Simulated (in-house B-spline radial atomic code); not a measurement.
# Rg²⁰⁺: excited configurations

Wanted: excitation energies of Rg²⁰⁺ as differences of total energies (ΔSCF).

Method: Dirac-Hartree-Fock, average of configuration, Fermi nucleus, basis-set limit. Code: in-house B-spline radial atomic code version 1.

## (1) What is computed

```
element       : roentgenium (Z = 111)
charge        : +20
electrons     : 91
configuration : [Rn] 5f5
Hamiltonian   : Dirac-Coulomb
nucleus       : Fermi, rms radius 6.052 fm
```

Outer shells as boxes (Hund's rule):

[Rn] 5f5
```
[Rn] core
5f [↑ ][↑ ][↑ ][↑ ][↑ ][  ][  ]
```

The boxes draw the filling by Hund's rule, which heavy ions in jj coupling don't follow; these runs average over all states of the configuration.

The configuration is taken from the isoelectronic series, and need not be the lowest at this charge.

Input settings:

```ini
Z = 111
electrons = 91.0
configuration = [Rn] 5f5
hamiltonian = dirac
method = hf
spin_polarised = False
nucleus = fermi
rms_radius = 6.0522139476378785
mass_number = 282
atomic_mass = 282.169343
speed_of_light = 137.035999084
```

From the earlier run of the reference: total energy -46022.306563 hartree. Levels, eight at most:

```csv
orbital,occupation,energy (eV),<r> (bohr)
5p3/2,4,-926.39,0.5397
5d3/2,4,-754.45,0.5650
5d5/2,6,-722.14,0.5859
6s1/2,2,-550.07,0.8537
5f5/2,2.14286,-523.61,0.6350
5f7/2,2.85714,-516.10,0.6451
6p1/2,2,-499.12,0.8828
6p3/2,4,-431.16,1.006
```

## (2) Configuration [Xe] 4f14 5d9 5f5 6s2 6p6 9g1

Settings: those of step 1 with these lines changed.

```diff
@@ -2,3 +2,3 @@
 electrons = 91.0
-configuration = [Rn] 5f5
+configuration = [Xe] 4f14 5d9 5f5 6s2 6p6 9g1
 hamiltonian = dirac
```

Main fields of the result record, rounded:

```text
{
  "status": "converged",
  "iterations": 9,
  "energy [hartree]": {"total": -45998.5280699, "kinetic": 64995.8935915, "nuclear": -125072.596644, "coulomb": 14715.5333462, "exact_exchange": -637.35836363},
  "breit [hartree]": {"gaunt": 85.60557, "retardation": -8.686554, "frequency_dependence": -2.459259},
  "qed [hartree]": {"uehling": -28.97936, "wichmann_kroll": 1.821912},
  "recoil [hartree]": 0.04385139,
  "orbitals [hartree, bohr; first row names the columns]": [
    ["name", "occ", "eps", "<r>"],
    ["1s1/2", 2.0, -6919.6759, 0.0099945],
    ["2s1/2", 2.0, -1423.4979, 0.040985],
    ["2p1/2", 2.0, -1384.3921, 0.031929],
    ["2p3/2", 4.0, -1005.7597, 0.045104],
    ["3s1/2", 2.0, -398.53055, 0.10845],
    ["3p1/2", 2.0, -379.89238, 0.10043],
    ["3p3/2", 4.0, -287.86996, 0.12379],
    ["3d3/2", 4.0, -259.18777, 0.10571],
    ["3d5/2", 6.0, -243.36984, 0.1121],
    ["4s1/2", 2.0, -128.73398, 0.23257],
    ["4p1/2", 2.0, -119.66906, 0.22825],
    ["4p3/2", 4.0, -93.202517, 0.26985],
    ["4d3/2", 4.0, -79.143512, 0.26169],
    ["4d5/2", 6.0, -74.79343, 0.27292],
    ["5s1/2", 2.0, -47.089238, 0.457],
    ["5p1/2", 2.0, -42.8946, 0.46383],
    ["5p3/2", 4.0, -35.045611, 0.53753],
    ["4f5/2", 6.0, -56.413572, 0.2521],
    ["4f7/2", 8.0, -55.150767, 0.2573],
    ["5d3/2", 3.6, -28.758484, 0.56154],
    ["5d5/2", 5.4, -27.557111, 0.58188],
    ["5f5/2", 2.1429, -20.198147, 0.62804],
    ["5f7/2", 2.8571, -19.914586, 0.63774],
    ["6s1/2", 2.0, -21.017344, 0.8454],
    ["6p1/2", 2.0, -19.11992, 0.87303],
    ["6p3/2", 4.0, -16.542069, 0.99223],
    ["9g7/2", 0.44444, -3.1377002, 4.5339],
    ["9g9/2", 0.55556, -3.1344153, 4.5397]
  ],
  "sum_r [bohr^k]": {"-1": 1127.591, "1": 34.87709, "2": 41.53526},
  "energy_minus_base [hartree]": 23.778493
}
```

It took 2.9 s on 1 thread, shared host.

energy_minus_base is the energy less that of the reference run.

## (3) Run with [Xe] 4f14 5d9 5f6 6s2 6p6

Settings: those of step 2 with these lines changed.

```diff
@@ -2,3 +2,3 @@
 electrons = 91.0
-configuration = [Xe] 4f14 5d9 5f5 6s2 6p6 9g1
+configuration = [Xe] 4f14 5d9 5f6 6s2 6p6
 hamiltonian = dirac
```

Result record:

```text
{
  "status": "converged",
  "iterations": 9,
  "energy [hartree]": {"total": -46014.4148464, "kinetic": 65009.3253168, "nuclear": -125198.875912, "coulomb": 14814.1285819, "exact_exchange": -638.992832799},
  "breit [hartree]": {"gaunt": 85.6004, "retardation": -8.686043, "frequency_dependence": -2.458427},
  "qed [hartree]": {"uehling": -28.97771, "wichmann_kroll": 1.821807},
  "recoil [hartree]": 0.04385111,
  "orbitals [hartree, bohr; first row names the columns]": [
    ["name", "occ", "eps", "<r>"],
    ["1s1/2", 2.0, -6918.5214, 0.0099945],
    ["2s1/2", 2.0, -1422.3128, 0.040985],
    ["2p1/2", 2.0, -1383.2145, 0.031929],
    ["2p3/2", 4.0, -1004.5709, 0.045103],
    ["3s1/2", 2.0, -397.32494, 0.10845],
    ["3p1/2", 2.0, -378.68819, 0.10043],
    ["3p3/2", 4.0, -286.67031, 0.12379],
    ["3d3/2", 4.0, -257.98739, 0.10571],
    ["3d5/2", 6.0, -242.16945, 0.1121],
    ["4s1/2", 2.0, -127.5778, 0.23262],
    ["4p1/2", 2.0, -118.5123, 0.22831],
    ["4p3/2", 4.0, -92.063853, 0.26996],
    ["4d3/2", 4.0, -78.002844, 0.26182],
    ["4d5/2", 6.0, -73.657151, 0.27307],
    ["5s1/2", 2.0, -46.042089, 0.45787],
    ["5p1/2", 2.0, -41.857845, 0.46487],
    ["5p3/2", 4.0, -34.059361, 0.53936],
    ["4f5/2", 6.0, -55.271453, 0.25228],
    ["4f7/2", 8.0, -54.010676, 0.2575],
    ["5d3/2", 3.6, -27.805668, 0.56425],
    ["5d5/2", 5.4, -26.617687, 0.58496],
    ["5f5/2", 2.5714, -19.260252, 0.63428],
    ["5f7/2", 3.4286, -18.982621, 0.64433],
    ["6s1/2", 2.0, -20.235844, 0.85309],
    ["6p1/2", 2.0, -18.362645, 0.8821],
    ["6p3/2", 4.0, -15.860154, 1.0049]
  ],
  "sum_r [bohr^k]": {"-1": 1128.728, "1": 31.13867, "2": 18.98423},
  "energy_minus_base [hartree]": 7.89171642
}
```

Run time: 2.1 s. Hardware: 1 thread, shared host.

## (4) [Xe] 4f13 5d10 5f5 6s2 6p6 10d1

Settings: those of step 3 with these lines changed.

```diff
@@ -2,3 +2,3 @@
 electrons = 91.0
-configuration = [Xe] 4f14 5d9 5f6 6s2 6p6
+configuration = [Xe] 4f13 5d10 5f5 6s2 6p6 10d1
 hamiltonian = dirac
```

Result record:

```text
{
  "status": "converged",
  "iterations": 9,
  "energy [hartree]": {"total": -45971.6086868, "kinetic": 64976.0527016, "nuclear": -124952.032172, "coulomb": 14638.9493382, "exact_exchange": -634.578554584},
  "breit [hartree]": {"gaunt": 85.62123, "retardation": -8.691967, "frequency_dependence": -2.461229},
  "qed [hartree]": {"uehling": -28.98247, "wichmann_kroll": 1.822108},
  "recoil [hartree]": 0.04385935,
  "orbitals [hartree, bohr; first row names the columns]": [
    ["name", "occ", "eps", "<r>"],
    ["1s1/2", 2.0, -6920.794, 0.0099945],
    ["2s1/2", 2.0, -1424.7217, 0.040987],
    ["2p1/2", 2.0, -1385.5859, 0.031931],
    ["2p3/2", 4.0, -1007.0024, 0.045108],
    ["3s1/2", 2.0, -399.90271, 0.10844],
    ["3p1/2", 2.0, -381.2525, 0.10042],
    ["3p3/2", 4.0, -289.22208, 0.12376],
    ["3d3/2", 4.0, -260.53266, 0.10568],
    ["3d5/2", 6.0, -244.71806, 0.11206],
    ["4s1/2", 2.0, -129.79309, 0.23212],
    ["4p1/2", 2.0, -120.73138, 0.22775],
    ["4p3/2", 4.0, -94.10661, 0.26907],
    ["4d3/2", 4.0, -80.057884, 0.26044],
    ["4d5/2", 6.0, -75.670777, 0.27152],
    ["5s1/2", 2.0, -47.540216, 0.45495],
    ["5p1/2", 2.0, -43.352967, 0.46153],
    ["5p3/2", 4.0, -35.399598, 0.53457],
    ["4f5/2", 5.5714, -57.449406, 0.2505],
    ["4f7/2", 7.4286, -56.171671, 0.25561],
    ["5d3/2", 4.0, -29.036184, 0.55792],
    ["5d5/2", 6.0, -27.81129, 0.57822],
    ["5f5/2", 2.1429, -20.445018, 0.62163],
    ["5f7/2", 2.8571, -20.153893, 0.63136],
    ["6s1/2", 2.0, -21.133646, 0.8417],
    ["6p1/2", 2.0, -19.229454, 0.86894],
    ["6p3/2", 4.0, -16.628139, 0.98817],
    ["10d3/2", 0.4, -3.3004418, 4.6618],
    ["10d5/2", 0.6, -3.2596928, 4.7212]
  ],
  "sum_r [bohr^k]": {"-1": 1126.504, "1": 35.19501, "2": 42.90451},
  "energy_minus_base [hartree]": 50.697876
}
```

Run time: 2.6 s. Hardware: 1 thread, shared host.

## (5) Run with [Xe] 4f14 5d10 5f5 6s2 6p5 8p1

Settings: those of step 4 with these lines changed.

```diff
@@ -2,3 +2,3 @@
 electrons = 91.0
-configuration = [Xe] 4f13 5d10 5f5 6s2 6p6 10d1
+configuration = [Xe] 4f14 5d10 5f5 6s2 6p5 8p1
 hamiltonian = dirac
```

Result record:

```text
{
  "status": "converged",
  "iterations": 9,
  "energy [hartree]": {"total": -46012.2869259, "kinetic": 65005.8808514, "nuclear": -125153.370987, "coulomb": 14774.1461045, "exact_exchange": -638.942894543},
  "breit [hartree]": {"gaunt": 85.60979, "retardation": -8.68773, "frequency_dependence": -2.457695},
  "qed [hartree]": {"uehling": -28.97676, "wichmann_kroll": 1.82173},
  "recoil [hartree]": 0.0438524,
  "orbitals [hartree, bohr; first row names the columns]": [
    ["name", "occ", "eps", "<r>"],
    ["1s1/2", 2.0, -6918.9165, 0.0099945],
    ["2s1/2", 2.0, -1422.7076, 0.040985],
    ["2p1/2", 2.0, -1383.6035, 0.03193],
    ["2p3/2", 4.0, -1004.9703, 0.045105],
    ["3s1/2", 2.0, -397.77911, 0.10845],
    ["3p1/2", 2.0, -379.13547, 0.10043],
    ["3p3/2", 4.0, -287.12642, 0.1238],
    ["3d3/2", 4.0, -258.43791, 0.10571],
    ["3d5/2", 6.0, -242.62352, 0.1121],
    ["4s1/2", 2.0, -128.03885, 0.23261],
    ["4p1/2", 2.0, -118.97395, 0.2283],
    ["4p3/2", 4.0, -92.519182, 0.26996],
    ["4d3/2", 4.0, -78.468296, 0.2615],
    ["4d5/2", 6.0, -74.121878, 0.27272],
    ["5s1/2", 2.0, -46.517991, 0.45803],
    ["5p1/2", 2.0, -42.346093, 0.46551],
    ["5p3/2", 4.0, -34.552026, 0.54011],
    ["4f5/2", 6.0, -55.72745, 0.25228],
    ["4f7/2", 8.0, -54.466371, 0.25749],
    ["5d3/2", 4.0, -28.231753, 0.56391],
    ["5d5/2", 6.0, -27.042341, 0.58469],
    ["5f5/2", 2.1429, -19.735111, 0.63242],
    ["5f7/2", 2.8571, -19.458818, 0.64242],
    ["6s1/2", 2.0, -20.578446, 0.84899],
    ["6p1/2", 1.6667, -18.74916, 0.87731],
    ["6p3/2", 3.3333, -16.221038, 0.99764],
    ["8p1/2", 0.33333, -6.9976533, 2.2409],
    ["8p3/2", 0.66667, -6.458627, 2.4292]
  ],
  "sum_r [bohr^k]": {"-1": 1128.318, "1": 32.42635, "2": 23.9694},
  "energy_minus_base [hartree]": 10.0196369
}
```

Wall time 2.4 s (1 thread, shared host).

## (6) Configuration [Xe] 4f13 5d10 5f5 6s2 6p6 7g1

Settings: those of step 5 with these lines changed.

```diff
@@ -2,3 +2,3 @@
 electrons = 91.0
-configuration = [Xe] 4f14 5d10 5f5 6s2 6p5 8p1
+configuration = [Xe] 4f13 5d10 5f5 6s2 6p6 7g1
 hamiltonian = dirac
```

Result record:

```text
{
  "status": "converged",
  "iterations": 9,
  "energy [hartree]": {"total": -45973.7562728, "kinetic": 64977.9350272, "nuclear": -124977.855121, "coulomb": 14660.7797275, "exact_exchange": -634.615906847},
  "breit [hartree]": {"gaunt": 85.61812, "retardation": -8.691525, "frequency_dependence": -2.461155},
  "qed [hartree]": {"uehling": -28.98237, "wichmann_kroll": 1.822101},
  "recoil [hartree]": 0.0438622,
  "orbitals [hartree, bohr; first row names the columns]": [
    ["name", "occ", "eps", "<r>"],
    ["1s1/2", 2.0, -6920.5603, 0.0099945],
    ["2s1/2", 2.0, -1424.4846, 0.040987],
    ["2p1/2", 2.0, -1385.3498, 0.031931],
    ["2p3/2", 4.0, -1006.7648, 0.045108],
    ["3s1/2", 2.0, -399.65768, 0.10844],
    ["3p1/2", 2.0, -381.00834, 0.10042],
    ["3p3/2", 4.0, -288.9755, 0.12376],
    ["3d3/2", 4.0, -260.28794, 0.10568],
    ["3d5/2", 6.0, -244.47265, 0.11206],
    ["4s1/2", 2.0, -129.53971, 0.23212],
    ["4p1/2", 2.0, -120.47835, 0.22775],
    ["4p3/2", 4.0, -93.853472, 0.26907],
    ["4d3/2", 4.0, -79.805281, 0.26044],
    ["4d5/2", 6.0, -75.418207, 0.27152],
    ["5s1/2", 2.0, -47.294601, 0.45504],
    ["5p1/2", 2.0, -43.108102, 0.46163],
    ["5p3/2", 4.0, -35.160096, 0.53473],
    ["4f5/2", 5.5714, -57.197847, 0.25051],
    ["4f7/2", 7.4286, -55.920044, 0.25562],
    ["5d3/2", 4.0, -28.79858, 0.55816],
    ["5d5/2", 6.0, -27.575006, 0.57849],
    ["5f5/2", 2.1429, -20.212021, 0.62214],
    ["5f7/2", 2.8571, -19.921488, 0.63189],
    ["6s1/2", 2.0, -20.913014, 0.84241],
    ["6p1/2", 2.0, -19.010983, 0.86981],
    ["6p3/2", 4.0, -16.417317, 0.98946],
    ["7g7/2", 0.44444, -5.4286004, 2.4087],
    ["7g9/2", 0.55556, -5.4214055, 2.4131]
  ],
  "sum_r [bohr^k]": {"-1": 1126.737, "1": 32.92344, "2": 24.97986},
  "energy_minus_base [hartree]": 48.55029
}
```

Run time: 2.7 s. Hardware: 1 thread, shared host.

## (7) Energies above the reference

| net move | configuration | energy above the reference (eV) | largest <r> (bohr) |
| --- | --- | --- | --- |
| 5d → 5f | [Xe] 4f14 5d9 5f6 6s2 6p6 | 214.74 | 1.00 |
| 6p → 8p | [Xe] 4f14 5d10 5f5 6s2 6p5 8p1 | 272.65 | 2.43 |
| 5d → 9g | [Xe] 4f14 5d9 5f5 6s2 6p6 9g1 | 647.05 | 4.54 |
| 4f → 7g | [Xe] 4f13 5d10 5f5 6s2 6p6 7g1 | 1321.12 | 2.41 |
| 4f → 10d | [Xe] 4f13 5d10 5f5 6s2 6p6 10d1 | 1379.56 | 4.72 |

Quantum defects of the promoted electron, δ = n − ζ/√(−2ε) with ζ = 21 and ε its orbital energy in hartree:

| promotion | δ |
| --- | --- |
| 6p → 8p | 2.237 |
| 5d → 9g | 0.615 |
| 4f → 7g | 0.624 |
| 4f → 10d | 1.796 |

**Reading.** The lowest of them is 5d → 5f at 214.74 eV and the highest 4f → 10d at 1379.56 eV. 3 of them lie more than 2 % above the ionisation threshold that Koopmans' theorem gives (431.16 eV), where such states can decay by emitting an electron. Two partly filled shells share a symmetry and can mix in the average, which may lower the energy, for: 6p → 8p; 4f → 7g; 4f → 10d. These are averages over configurations, without correlation, not spectroscopic levels.
